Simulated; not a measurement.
**A bilayer of two GaP sheets of the honeycomb type, the upper one turned by 180 degrees about the normal: two sheets slid over each other**

Method: DFT PBE+D3(BJ), scalar-relativistic, plane waves, PAW.

**1. Starting point**

The structure is trigonal, space group P3m1 (No. 156). Conventional cell: a = 3.881 Å, b = 3.881 Å, c = 28.000 Å, α = 90.00°, β = 90.00°, γ = 120.00°. Ga (site symmetry 3m) is surrounded by 3 P at 2.28 Å. Around P (site symmetry 3m) lie 3 Ga at 2.28 Å.

Structure file:

```
Ga P
1.0
     3.88110    0.00000    0.00000
    -1.94055    3.36113    0.00000
     0.00000    0.00000   28.00000
Ga P
1 1
Direct
  0.33333 0.66667 0.50706
  0.66667 0.33333 0.49294
```

This sheet was relaxed beforehand with the same method; its gap on the mesh is 1.76 eV.

**2. Setting up the map**

Atoms count from 1 in the order of the input.

The upper layer of a bilayer is slid over the lower one; relaxed at each slide: the heights of all atoms; the origin of the map has P4 above Ga1.

- slide of the upper layer along the first cell vector, from P4 above Ga1: 6 values from 0.000 to 0.833, periodic
- slide of the upper layer along the second cell vector, from P4 above Ga1: 6 values from 0.000 to 0.833, periodic

Relaxed at each point: the heights of all atoms. Points are written as (first, second).

The two vectors of the plane (Å): (3.881, 0.000, 0.000); (-1.940, 3.361, 0.000).

**3. Point (0/6, 0/6) of the map's two axes**

The input, input.yaml:

```yaml
crystal:
  lattice:
    - [3.8810982389, 0.0, 0.0]
    - [-1.9405491194, 3.3611296695, 0.0]
    - [0.0, 0.0, 18.2908067488]
  atoms:
    - { symbol: Ga, position: [0.3333333333, 0.6666666667, 0.2676428351] }
    - { symbol: P, position: [0.6666666667, 0.3333333333, 0.2460252334] }
    - { symbol: Ga, position: [0.6666666667, 0.3333333333, 0.5057079699] }
    - { symbol: P, position: [0.3333333333, 0.6666666667, 0.4840903682] }
basis:
  ecutwfc: 420
kpoints:
  mp_grid: { grid: [9, 9, 1] }
hamiltonian:
  xc: pbe
  dispersion: d3bj
scf:
  occupations: { method: gaussian, width: 0.05 }
output:
  forces: true
  eigenvalues: true
relax:
  adjacent_minimum: "off"
  f_tol: 0.003
  max_steps: 20
  constraints: [{ site: 1 }, { sites: [0, 2, 3], fix: xy }]
efield:
  axis: 3
  dipole_correction: true
  ramp_width: 0.04
```

Run with:

```bash
$ dft run input.yaml --threads 1 --pin off --max-ram 3072MiB --backend cpu --events-out ev --progress --plain --runs-dir out
```

**Question.** How long does this run take on 1 thread of Intel Xeon 6975P-C (Granite Rapids), shared host, and how much memory does it need?

About 55 s, with a peak of 0.47 GiB.
